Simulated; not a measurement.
# Mg3H8: a trial structure relaxed, part 2 of 4

The task: take a trial cell of Mg3H8 to zero force and stress.

DFT PBE, scalar-relativistic, plane waves, PAW. The steps go on from the part before.

## Step 3: A loose first relaxation

Contents of input.yaml:

```yaml
crystal:
  lattice:
    - [4.80602844, 0.0, 0.0]
    - [-2.40301422, 4.16214272, 0.0]
    - [0.0, 0.0, 5.77535588]
  atoms:
    - { symbol: Mg, position: [0.33333333, 0.66666667, 0.74450327] }
    - { symbol: Mg, position: [0.33333333, 0.66666667, 0.25549673] }
    - { symbol: Mg, position: [0.66666667, 0.33333333, 0.0] }
    - { symbol: H, position: [0.45474908, 0.54525092, 0.5] }
    - { symbol: H, position: [0.45474908, 0.90949815, 0.5] }
    - { symbol: H, position: [0.09050185, 0.54525092, 0.5] }
    - { symbol: H, position: [0.33333333, 0.66666667, 0.5] }
    - { symbol: H, position: [0.08125192, 0.91874808, 0.0] }
    - { symbol: H, position: [0.08125192, 0.16250384, 0.0] }
    - { symbol: H, position: [0.83749616, 0.91874808, 0.0] }
    - { symbol: H, position: [0.33333333, 0.66666667, 0.0] }
basis:
  ecutwfc: 420
kpoints:
  mp_grid: { grid: [6, 6, 4] }
hamiltonian:
  xc: pbe
scf:
  occupations: { method: gaussian, width: 0.1 }
  lower_state_search: "off"
output:
  forces: true
  stress: true
  eigenvalues: true
relax:
  adjacent_minimum: "off"
  f_tol: 0.04
  max_steps: 70
  cell: { stress_tol: 0.4 }
```

The run is started by

```bash
dft run input.yaml --threads 1 --pin off --max-ram 2560MiB --backend cpu --events-out ev --progress --plain --runs-dir out
```

The log of the run:

```text
Warning: RAYON_NUM_THREADS=1 ignored (pool sized by the plan → 1); use --threads N
Engine: dft, aarch64-unknown-linux-gnu
Pseudopotentials: kind: paw
Pseudopotential: Mg, paw, valence charge 10, recommended cutoff 420 eV (normal), Mg.paw
Pseudopotential: H, paw, valence charge 1, recommended cutoff 420 eV (normal), H.paw
Functional definition: PBE
  parameter kappa = 0.804
  parameter beta = 0.06672455060314922
  exchange = pbe_x(kappa = kappa, mu = beta*pi^2/3)
  correlation = pbe_c(beta = beta)
Crystal: 11 atoms, lattice volume = 115.527 Å³
Basis set: ecut = 420 eV, 2227 PW (Γ), exchange–correlation on 72×72×80 points (8 copies of the dense FFT grid, shifted against one another)
Bands: 30, of which v1, the nominal top of the filled ones, is band 19 counted from 1 (18 counted from 0)
Symmetry: 12 space group operations
Space group: P-6m2 (ITA 187), of the structure as read, at distance tolerance 4.9e-5 Å
k-points: 21 of 144 (time reversal used)
Non-local potential: Mg, projectors of the file, l = 0: 3, l = 1: 2, l = 2: 1
Non-local potential: H, projectors of the file, l = 0: 2, l = 1: 1
PAW form: soft (Blöchl's): semilocal exchange-correlation on the pseudo side does not see the compensation charge
PAW one-centre angular grid: Mg, 110 points (default); XC on 64 Gauss nodes
PAW one-centre angular grid: H, 110 points (default); XC on 64 Gauss nodes
Initial density: superposition of atomic densities (neutral atoms: chi_scale 0, normalization atom), corrected by the library's trained network
Initial wavefunctions: pseudopotential atomic-orbital guess
Functional: x = pbe(κ = 0.804, μ = 0.2195149727645171), c = pbe(β = 0.06672455060314922)
SCF iter   1: F=—  HF=-5887.287787 eV  |F-HF|=—  |Δ(HF+E_count)|=         —  Δρ=1.28e-2  dr2=2.38e-1  ethr=1.77e-3  ⟨swp⟩=6.4  Hψ=3145  notcnv=0  defer=24
preconditioner: auto → LDOS  [metal: Δε(μ)=0.031 eV  Ē_g=10.139 eV  σ=0.100 eV  W_gap=0.17  n_scr=22 (ndim 8)  ℏωp=12.9 eV  f_vac=0.055  D(μ)=4.82/eV (n_scr^D=40)  β→1.0]
SCF iter   2: F=—  HF=-5887.247922 eV  |F-HF|=—  |Δ(HF+E_count)|=   3.99e-2  Δρ=3.98e-3  dr2=2.53e-2  ethr=6.26e-4  ⟨swp⟩=2.0  Hψ=1026  notcnv=0  defer=87
SCF iter   3: F=—  HF=-5887.250022 eV  |F-HF|=—  |Δ(HF+E_count)|=   2.10e-3  Δρ=1.83e-3  dr2=5.90e-3  ethr=6.65e-5  ⟨swp⟩=2.0  Hψ=741  notcnv=0  defer=87
SCF iter   4: F=—  HF=-5887.249863 eV  |F-HF|=—  |Δ(HF+E_count)|=   1.59e-4  Δρ=7.73e-4  dr2=9.59e-4  ethr=1.55e-5  ⟨swp⟩=2.0  Hψ=681  notcnv=0  defer=87
SCF iter   5: F=—  HF=-5887.249847 eV  |F-HF|=—  |Δ(HF+E_count)|=   1.62e-5  Δρ=4.01e-4  dr2=2.46e-4  ethr=2.52e-6  ⟨swp⟩=2.1  Hψ=923  notcnv=0  defer=87
SCF iter   6: F=—  HF=-5887.249795 eV  |F-HF|=—  |Δ(HF+E_count)|=   5.18e-5  Δρ=1.14e-4  dr2=2.12e-5  ethr=6.46e-7  ⟨swp⟩=2.0  Hψ=947  notcnv=0  defer=87
SCF iter   7: F=—  HF=-5887.249918 eV  |F-HF|=—  |Δ(HF+E_count)|=   1.23e-4  Δρ=3.64e-5  dr2=1.32e-6  ethr=5.57e-8  ⟨swp⟩=2.1  Hψ=952  notcnv=0  defer=87
SCF iter   8: F=—  HF=-5887.249918 eV  |F-HF|=—  |Δ(HF+E_count)|=   3.64e-7  Δρ=1.93e-5  dr2=3.49e-7  ethr=3.48e-9  ⟨swp⟩=2.0  Hψ=689  notcnv=0  defer=87
SCF iter   9: F=—  HF=-5887.249918 eV  |F-HF|=—  |Δ(HF+E_count)|=   3.25e-8  Δρ=1.22e-5  dr2=1.38e-7  ethr=2.63e-10  ⟨swp⟩=9.8  Hψ=2801  notcnv=0
SCF iter  10: F=-5887.249918 eV  HF=-5887.249918 eV  |F-HF|=2.23e-8  |Δ(HF+E_count)|=   2.16e-8  Δρ=5.48e-6  dr2=3.27e-8  ethr=2.63e-10  ⟨swp⟩=4.1  Hψ=1684  notcnv=0
SCF 1 converged in 10 iterations: F = -5887.249918 eV  dr2 = 3.27e-8
relax step   1: F+E_penalty+E_count = -5887.24991808 eV  Δ(F+E_penalty+E_count) = +0.000e0 eV  max|allowed force component| = 3.007e0 eV/Å  Δτ_max = 0.0000 Å  P = +16.107 GPa  Ω = 115.527 Å³  (10 SCF iters, dr2 threshold 1.00e-7 eV, accepted)
Crystal: 11 atoms, lattice volume = 122.705 Å³
Basis set: ecut = 420 eV, 2373 PW (Γ), exchange–correlation on 72×72×80 points (8 copies of the dense FFT grid, shifted against one another)
Initial density: handed on by an earlier stage of this run
Initial wavefunctions: those handed on with the density
iter 1 solved again at ethr=1.22e-3 eV; its pass at ethr=3.10e-3 eV (dr2=4.65e-1 eV) is discarded
SCF iter   1: F=—  HF=-5889.243053 eV  |F-HF|=—  |Δ(HF+E_count)|=         —  Δρ=1.78e-2  dr2=4.67e-1  ethr=1.22e-3  ⟨swp⟩=1.4  Hψ=3189  notcnv=0
preconditioner: auto → LDOS  [metal: Δε(μ)=0.021 eV  Ē_g=9.247 eV  σ=0.100 eV  W_gap=0.12  n_scr=22 (ndim 8)  ℏωp=12.5 eV  f_vac=0.071  D(μ)=4.80/eV (n_scr^D=40)  β→1.0]
SCF iter   2: F=—  HF=-5889.098845 eV  |F-HF|=—  |Δ(HF+E_count)|=   1.44e-1  Δρ=6.81e-3  dr2=6.76e-2  ethr=1.22e-3  ⟨swp⟩=2.9  Hψ=1101  notcnv=0
SCF iter   3: F=—  HF=-5889.090799 eV  |F-HF|=—  |Δ(HF+E_count)|=   8.05e-3  Δρ=4.90e-3  dr2=2.98e-2  ethr=1.78e-4  ⟨swp⟩=2.0  Hψ=930  notcnv=0  defer=22
SCF iter   4: F=—  HF=-5889.086084 eV  |F-HF|=—  |Δ(HF+E_count)|=   4.72e-3  Δρ=3.03e-3  dr2=1.23e-2  ethr=7.84e-5  ⟨swp⟩=1.0  Hψ=553  notcnv=0  defer=22
SCF iter   5: F=—  HF=-5889.082498 eV  |F-HF|=—  |Δ(HF+E_count)|=   3.59e-3  Δρ=7.14e-4  dr2=8.03e-4  ethr=3.24e-5  ⟨swp⟩=2.0  Hψ=659  notcnv=0  defer=22
SCF iter   6: F=—  HF=-5889.082438 eV  |F-HF|=—  |Δ(HF+E_count)|=   6.01e-5  Δρ=2.93e-4  dr2=1.79e-4  ethr=2.11e-6  ⟨swp⟩=2.0  Hψ=951  notcnv=0  defer=25
SCF iter   7: F=—  HF=-5889.082407 eV  |F-HF|=—  |Δ(HF+E_count)|=   3.08e-5  Δρ=1.32e-4  dr2=2.94e-5  ethr=4.70e-7  ⟨swp⟩=2.0  Hψ=956  notcnv=0  defer=25
SCF iter   8: F=—  HF=-5889.082403 eV  |F-HF|=—  |Δ(HF+E_count)|=   4.20e-6  Δρ=3.83e-5  dr2=1.93e-6  ethr=7.75e-8  ⟨swp⟩=2.0  Hψ=894  notcnv=0  defer=25
SCF iter   9: F=-5889.082403 eV  HF=-5889.082403 eV  |F-HF|=8.46e-8  |Δ(HF+E_count)|=   2.76e-7  Δρ=1.31e-5  dr2=2.78e-7  ethr=2.89e-9  ⟨swp⟩=9.0  Hψ=3063  notcnv=0
SCF 2 converged in 9 iterations: F = -5889.082403 eV  dr2 = 2.78e-7
relax step   2: F+E_penalty+E_count = -5889.08240320 eV  Δ(F+E_penalty+E_count) = -1.832e0 eV  max|allowed force component| = 1.477e0 eV/Å  Δτ_max = 0.1413 Å  P = +7.433 GPa  Ω = 122.705 Å³  energy of the carried Pulay correction = -6.707e-3 eV  (9 SCF iters, dr2 threshold 1.10e-6 eV, accepted)
Crystal: 11 atoms, lattice volume = 115.922 Å³
Basis set: ecut = 420 eV, 2271 PW (Γ), exchange–correlation on 72×72×80 points (8 copies of the dense FFT grid, shifted against one another)
iter 1 solved again at ethr=3.27e-4 eV; its pass at ethr=3.10e-3 eV (dr2=1.24e-1 eV) is discarded
SCF iter   1: F=—  HF=-5889.924251 eV  |F-HF|=—  |Δ(HF+E_count)|=         —  Δρ=1.08e-2  dr2=1.24e-1  ethr=3.27e-4  ⟨swp⟩=1.8  Hψ=3256  notcnv=0
preconditioner: auto → LDOS  [insulator: Δε(μ)=0.221 eV  Ē_g=9.416 eV  σ=0.100 eV  W_gap=0.68  n_scr=22 (ndim 8)  ℏωp=12.9 eV  f_vac=0.045  D(μ)=1.46/eV (n_scr^D=2)  ε∞_Penn≈2.9  β→1.0]
SCF iter   2: F=—  HF=-5889.893648 eV  |F-HF|=—  |Δ(HF+E_count)|=   3.06e-2  Δρ=4.34e-3  dr2=2.19e-2  ethr=3.26e-4  ⟨swp⟩=2.0  Hψ=1008  notcnv=0
SCF iter   3: F=—  HF=-5889.889316 eV  |F-HF|=—  |Δ(HF+E_count)|=   4.33e-3  Δρ=2.42e-3  dr2=6.16e-3  ethr=5.76e-5  ⟨swp⟩=2.0  Hψ=891  notcnv=0  defer=2
SCF iter   4: F=—  HF=-5889.888314 eV  |F-HF|=—  |Δ(HF+E_count)|=   1.00e-3  Δρ=1.27e-3  dr2=1.85e-3  ethr=1.62e-5  ⟨swp⟩=1.3  Hψ=626  notcnv=0  defer=2
SCF iter   5: F=—  HF=-5889.887825 eV  |F-HF|=—  |Δ(HF+E_count)|=   4.89e-4  Δρ=3.66e-4  dr2=1.53e-4  ethr=4.86e-6  ⟨swp⟩=1.9  Hψ=664  notcnv=0  defer=2
SCF iter   6: F=—  HF=-5889.887913 eV  |F-HF|=—  |Δ(HF+E_count)|=   8.80e-5  Δρ=7.22e-5  dr2=8.59e-6  ethr=4.01e-7  ⟨swp⟩=2.0  Hψ=750  notcnv=0  defer=2
SCF iter   7: F=-5889.887911 eV  HF=-5889.887911 eV  |F-HF|=7.55e-8  |Δ(HF+E_count)|=   1.74e-6  Δρ=1.26e-5  dr2=1.84e-7  ethr=2.89e-9  ⟨swp⟩=6.8  Hψ=3252  notcnv=0
SCF 3 converged in 7 iterations: F = -5889.887911 eV  dr2 = 1.84e-7
relax step   3: F+E_penalty+E_count = -5889.88791114 eV  Δ(F+E_penalty+E_count) = -8.055e-1 eV  max|allowed force component| = 6.810e-1 eV/Å  Δτ_max = 0.1204 Å  P = +5.499 GPa  Ω = 115.922 Å³  energy of the carried Pulay correction = -3.800e-4 eV  (7 SCF iters, dr2 threshold 1.10e-6 eV, accepted)
[... from here on, the SCF cycles and remarks between the steps are left out ...]
relax step   4: F+E_penalty+E_count = -5890.38118084 eV  Δ(F+E_penalty+E_count) = -4.933e-1 eV  max|allowed force component| = 5.351e-1 eV/Å  Δτ_max = 0.1801 Å  P = +5.625 GPa  Ω = 108.276 Å³  energy of the carried Pulay correction = +7.212e-3 eV  (6 SCF iters, dr2 threshold 1.10e-6 eV, accepted)
relax step   5: F+E_penalty+E_count = -5890.94206521 eV  Δ(F+E_penalty+E_count) = -5.609e-1 eV  max|allowed force component| = 6.347e-1 eV/Å  Δτ_max = 0.1951 Å  P = +2.426 GPa  Ω = 113.748 Å³  energy of the carried Pulay correction = +1.726e-3 eV  (7 SCF iters, dr2 threshold 1.10e-6 eV, accepted)
relax step   6: F+E_penalty+E_count = -5891.31899300 eV  Δ(F+E_penalty+E_count) = -3.769e-1 eV  max|allowed force component| = 2.406e-1 eV/Å  Δτ_max = 0.1965 Å  P = +2.559 GPa  Ω = 114.399 Å³  energy of the carried Pulay correction = +1.091e-3 eV  (6 SCF iters, dr2 threshold 1.10e-6 eV, accepted)
relax step   7: F+E_penalty+E_count = -5891.37789158 eV  Δ(F+E_penalty+E_count) = -5.890e-2 eV  max|allowed force component| = 3.965e-1 eV/Å  Δτ_max = 0.0933 Å  P = +1.016 GPa  Ω = 120.827 Å³  energy of the carried Pulay correction = -4.992e-3 eV  (6 SCF iters, dr2 threshold 1.10e-6 eV, accepted)
relax step   8: F+E_penalty+E_count = -5891.42460168 eV  Δ(F+E_penalty+E_count) = -4.671e-2 eV  max|allowed force component| = 1.187e-1 eV/Å  Δτ_max = 0.0515 Å  P = -0.071 GPa  Ω = 121.007 Å³  energy of the carried Pulay correction = -5.157e-3 eV  (6 SCF iters, dr2 threshold 1.10e-6 eV, accepted)
relax step   9: F+E_penalty+E_count = -5891.43719898 eV  Δ(F+E_penalty+E_count) = -1.260e-2 eV  max|allowed force component| = 1.451e-1 eV/Å  Δτ_max = 0.0217 Å  P = +0.063 GPa  Ω = 119.145 Å³  energy of the carried Pulay correction = -3.432e-3 eV  (5 SCF iters, dr2 threshold 8.81e-7 eV, accepted)
relax step  10: F+E_penalty+E_count = -5891.44078897 eV  Δ(F+E_penalty+E_count) = -3.590e-3 eV  max|allowed force component| = 2.248e-2 eV/Å  Δτ_max = 0.0065 Å  P = -0.094 GPa  Ω = 118.734 Å³  energy of the carried Pulay correction = -3.047e-3 eV  (5 SCF iters, dr2 threshold 1.10e-6 eV, accepted)
relax step  11: F+E_penalty+E_count = -5891.52706948 eV  Δ(F+E_penalty+E_count) = -8.628e-2 eV  max|allowed force component| = 3.682e-2 eV/Å  Δτ_max = 0.0000 Å  P = +0.452 GPa  Ω = 118.734 Å³  stress off target by 1.69e0 GPa  SCF on the basis re-selected at this cell (its energy is not comparable with the rows above)  (6 SCF iters)
relax step  12: F+E_penalty+E_count = -5891.54571241 eV  Δ(F+E_penalty+E_count) = -1.864e-2 eV  max|allowed force component| = 6.151e-2 eV/Å  Δτ_max = 0.0073 Å  P = +0.044 GPa  Ω = 118.741 Å³  energy of the carried Pulay correction = -2.691e-5 eV  (6 SCF iters, dr2 threshold 1.10e-6 eV, accepted)
relax step  13: F+E_penalty+E_count = -5891.56186537 eV  Δ(F+E_penalty+E_count) = -1.615e-2 eV  max|allowed force component| = 2.460e-2 eV/Å  Δτ_max = 0.0357 Å  P = +0.088 GPa  Ω = 116.461 Å³  energy of the carried Pulay correction = +1.611e-3 eV  (8 SCF iters, dr2 threshold 7.73e-7 eV, accepted)
relax step  14: F+E_penalty+E_count = -5891.56300694 eV  Δ(F+E_penalty+E_count) = -1.142e-3 eV  max|allowed force component| = 2.447e-2 eV/Å  Δτ_max = 0.0225 Å  P = +0.137 GPa  Ω = 115.055 Å³  energy of the carried Pulay correction = +2.561e-3 eV  (10 SCF iters, accepted)
Basis set: ecut = 420 eV, 2223 PW (Γ), exchange–correlation on 60×60×108 points (8 copies of the dense FFT grid, shifted against one another)
iter 1 solved again at ethr=6.30e-8 eV; its pass at ethr=3.10e-3 eV (dr2=2.39e-5 eV) is discarded
SCF iter   1: F=—  HF=-5891.561993 eV  |F-HF|=—  |Δ(HF+E_count)|=         —  Δρ=2.52e-4  dr2=4.28e-6  ethr=6.30e-8  ⟨swp⟩=3.0  Hψ=4575  notcnv=0
preconditioner: auto → Kerker (q_TF=auto, 2.268 Å⁻¹)  [metal: Δε(μ)=0.026 eV  Ē_g=9.327 eV  σ=0.100 eV  W_gap=0.15  n_scr=22 (ndim 8)  ℏωp=13.0 eV  f_vac=0.004  D(μ)=2.46/eV (n_scr^D=22)]
SCF iter   2: F=—  HF=-5891.562328 eV  |F-HF|=—  |Δ(HF+E_count)|=   3.35e-4  Δρ=1.32e-4  dr2=1.21e-6  ethr=1.13e-8  ⟨swp⟩=2.0  Hψ=965  notcnv=0
SCF iter   3: F=—  HF=-5891.562447 eV  |F-HF|=—  |Δ(HF+E_count)|=   1.19e-4  Δρ=3.32e-6  dr2=9.54e-9  ethr=3.19e-9  ⟨swp⟩=2.0  Hψ=783  notcnv=0
SCF iter   4: F=-5891.562447 eV  HF=-5891.562447 eV  |F-HF|=1.69e-8  |Δ(HF+E_count)|=   3.90e-8  Δρ=1.50e-6  dr2=1.07e-9  ethr=1.85e-11  ⟨swp⟩=5.9  Hψ=2197  notcnv=0
SCF 15 converged in 4 iterations: F = -5891.562447 eV  dr2 = 1.07e-9
relax step  15: F+E_penalty+E_count = -5891.56244678 eV  Δ(F+E_penalty+E_count) = +5.602e-4 eV  max|allowed force component| = 2.302e-2 eV/Å  Δτ_max = 0.0000 Å  P = +0.145 GPa  Ω = 115.055 Å³  stress off target by 2.59e-1 GPa  SCF on the basis re-selected at this cell (its energy is not comparable with the rows above)  (4 SCF iters)
basis re-selected at this cell: Δ(F+E_penalty+E_count) = +5.602e-4 eV, ΔP = +0.008 GPa vs the last step (what re-selecting the basis moved, of the pressure what is left beyond the Pulay correction that the steps carried, after the strain that the cell walked since its last selection, with what the two solves' SCF thresholds leave and, on support functions, any second-order correction that the steps lacked; it is no measure of the basis error at this ecutwfc). The dense FFT grid was sized anew with the basis: this SCF ran on 30×30×54 points, the steps before it on 30×30×50, so part of this shift can come from that change (see relax.cell in the input reference). This SCF's stress stands 2.59e-1 GPa from its target on what of the cell is left free (relax.cell.stress_tol is 4.00e-1 GPa) and its largest allowed force component is 2.30e-2 eV/Å (relax.f_tol is 4.00e-2 eV/Å): within both
SCF converged after 4 iterations
Free energy (F): -5891.562447 eV
Harris-Foulkes:  -5891.562447 eV  (|F-HF|=1.69e-8)
Internal energy: -5891.550149 eV  (E = F + TS)
E sigma→0 (E₀):  -5891.556298 eV
Entropy (-TS):   -0.012298 eV (-1.118 meV/atom)
Fermi energy:    2.962684 eV
--- Per-component energies (eV) ---
  E_band       = -1181.698744
  E_kinetic    = 332.123967
  E_local      = -5552.253323  (includes V_loc(G=0)·N_el)
  E_nonlocal   = 297.334995
  E_hartree    = 2016.927309
  E_xc         = -156.120633
  E_vxc        = -201.822149  (∫ρ·V_xc dr)
  E_paw        = -881.862448  (= ΣΔE_a)
  E_vpaw       = -90.928811  (= ΣTr[D̂ρ^β])
  E_aug_tail   = -0.008688  (compensation charges beyond the density's cutoff)
  E_ewald      = -1947.691329
  E_smearing   = -0.012298  (= −TS)
  E_closure    = -0.000000  (closes the sum)
  Σ components = -5891.562447   (vs F -5891.562447, Δ=0.00e0)
--- Forces (eV/Å), atoms counted from 1 ---
  atom   1  Mg     0.00000000     0.00000000     0.01051263
  atom   2  Mg     0.00000000     0.00000000    -0.01051263
  atom   3  Mg     0.00000000     0.00000000     0.00000000
  atom   4  H      0.00831275    -0.00479937     0.00000000
  atom   5  H      0.00000000     0.00959874     0.00000000
  atom   6  H     -0.00831275    -0.00479937     0.00000000
  atom   7  H      0.00000000     0.00000000     0.00000000
  atom   8  H     -0.01993454     0.01150921     0.00000000
  atom   9  H     -0.00000000    -0.02301843     0.00000000
  atom  10  H      0.01993454     0.01150921     0.00000000
  atom  11  H     -0.00000000    -0.00000000     0.00000000
  max |Σ_I F_I| component: 3.32e-16 eV/Å
--- Stress (GPa, compression-positive) ---
        0.259082       0.000000      -0.000000
       -0.000000       0.259082      -0.000000
       -0.000000      -0.000000      -0.082072
  P = ⅓ Tr σ = 0.1454 GPa (1.454 kbar)
--- Band table (eV; the first three rows and the last of 21) ---
  k-point 0: bands = ["-73.3704", "-73.3701", "-73.3003", "-40.1300", "-40.1274", "-40.1274", "-40.1269", "-40.1269", "-40.1245", "-40.0940", "-40.0333", "-40.0333", "-7.9074", "-6.3712", "-0.2014", "1.5856", "1.5856", "2.1642", "3.1702", "3.1702", "4.8573", "6.0829", "6.2991", "7.4561", "7.4561", "9.8008", "9.8008", "9.8036", "10.7415", "10.7415"]
  k-point 1: bands = ["-73.3704", "-73.3701", "-73.3003", "-40.1304", "-40.1274", "-40.1274", "-40.1270", "-40.1270", "-40.1240", "-40.0941", "-40.0333", "-40.0333", "-7.8925", "-6.4058", "0.0699", "1.5877", "1.5877", "1.8197", "3.1659", "3.1659", "4.6868", "5.3626", "7.4146", "7.4146", "7.7100", "9.8168", "10.0789", "10.0789", "10.3923", "10.3923"]
  k-point 2: bands = ["-73.3704", "-73.3701", "-73.3003", "-40.1308", "-40.1273", "-40.1273", "-40.1271", "-40.1271", "-40.1235", "-40.0942", "-40.0333", "-40.0333", "-7.8772", "-6.4408", "0.5378", "1.2670", "1.5900", "1.5900", "3.1618", "3.1618", "4.5334", "5.2055", "7.3775", "7.3775", "8.7384", "9.8982", "10.0777", "10.0777", "10.7287", "10.7287"]
  k-point 20: bands = ["-73.3703", "-73.3701", "-73.3002", "-40.1296", "-40.1288", "-40.1279", "-40.1277", "-40.1275", "-40.1239", "-40.0943", "-40.0345", "-40.0344", "-6.5916", "-5.4259", "-2.3416", "-0.8606", "-0.8184", "1.4732", "3.6804", "4.5294", "4.7860", "5.0232", "5.4302", "6.2739", "8.5865", "9.0203", "10.1816", "10.2259", "10.9164", "12.0017"]
--- Relaxed structure (13 steps of the walk, 13 accepted, 2 SCFs on fresh bases) ---
  F+E_penalty+E_count = -5891.56244678 eV   max|allowed force component| = 2.302e-2 eV/Å   (the final SCF, on the basis selected at the relaxed cell)
  cell:  # Å, volume = 115.0550 Å³
    - [4.115648593892693, -2.2468103850679364e-33, 0.0]
    - [-2.0578242969463467, 3.564256235360778, 0.0]
    - [0.0, 0.0, 7.843293545194895]
  atoms:
    - { symbol: Mg, position: [0.3333333333333333, 0.6666666666666666, 0.7210524469908904] }
    - { symbol: Mg, position: [0.3333333333333333, 0.6666666666666666, 0.2789475530091097] }
    - { symbol: Mg, position: [0.6666666666666666, 0.3333333333333333, -5.802534806424485e-20] }
    - { symbol: H, position: [0.5059093703713804, 0.49409062962861966, 0.4999999999999999] }
    - { symbol: H, position: [0.5059093703713806, 1.0118187407427612, 0.4999999999999999] }
    - { symbol: H, position: [-0.011818740742760764, 0.49409062962861966, 0.4999999999999999] }
    - { symbol: H, position: [0.3333333333333333, 0.6666666666666666, 0.4999999999999999] }
    - { symbol: H, position: [0.16930120917124625, 0.8306987908287541, -5.802534806424485e-20] }
    - { symbol: H, position: [0.16930120917124616, 0.33860241834249233, -5.802534806424485e-20] }
    - { symbol: H, position: [0.661397581657508, 0.8306987908287541, -5.802534806424485e-20] }
    - { symbol: H, position: [0.3333333333333333, 0.6666666666666666, -5.802534806424485e-20] }
```

It took 1.8 min on 1 thread of Arm Neoverse V1, shared host; peak memory 0.35 GiB.

Relaxation path:

```csv
step,energy from step 1 (eV/cell),largest force component (eV/Å),pressure (GPa),volume (Å³)
1,0.0000,3.0066,16.11,115.53
2,-1.8325,1.4769,7.43,122.70
3,-2.6380,0.6810,5.50,115.92
4,-3.1313,0.5351,5.62,108.28
5,-3.6921,0.6347,2.43,113.75
6,-4.0691,0.2406,2.56,114.40
7,-4.1280,0.3965,1.02,120.83
8,-4.1747,0.1187,-0.07,121.01
9,-4.1873,0.1451,0.06,119.14
10,-4.1909,0.0225,-0.09,118.73
11,-4.2772,0.0368,0.45,118.73
12,-4.2958,0.0615,0.04,118.74
13,-4.3119,0.0246,0.09,116.46
14,-4.3131,0.0245,0.14,115.06
15,-4.3125,0.0230,0.15,115.06
```

Step 1 is the start. Steps 11, 15 each repeat the geometry before them on a plane-wave basis chosen anew, so the energy can jump there without any move.

|  | before | after | change |
| --- | --- | --- | --- |
| a (Å) | 4.806 | 4.116 | -14.4 % |
| b (Å) | 4.806 | 4.116 | -14.4 % |
| c (Å) | 5.775 | 7.843 | +35.8 % |
| volume (Å³/atom) | 10.50 | 10.46 | -0.4 % |
| shortest distance (Å) | 1.011 | 1.169 | +15.7 % |
| space group (0.01 Å) | P-6m2 | P-6m2 | same |

The run keeps the 12 symmetry operations of the start, so it could not have lowered the symmetry.

[end of part 2 of 4]
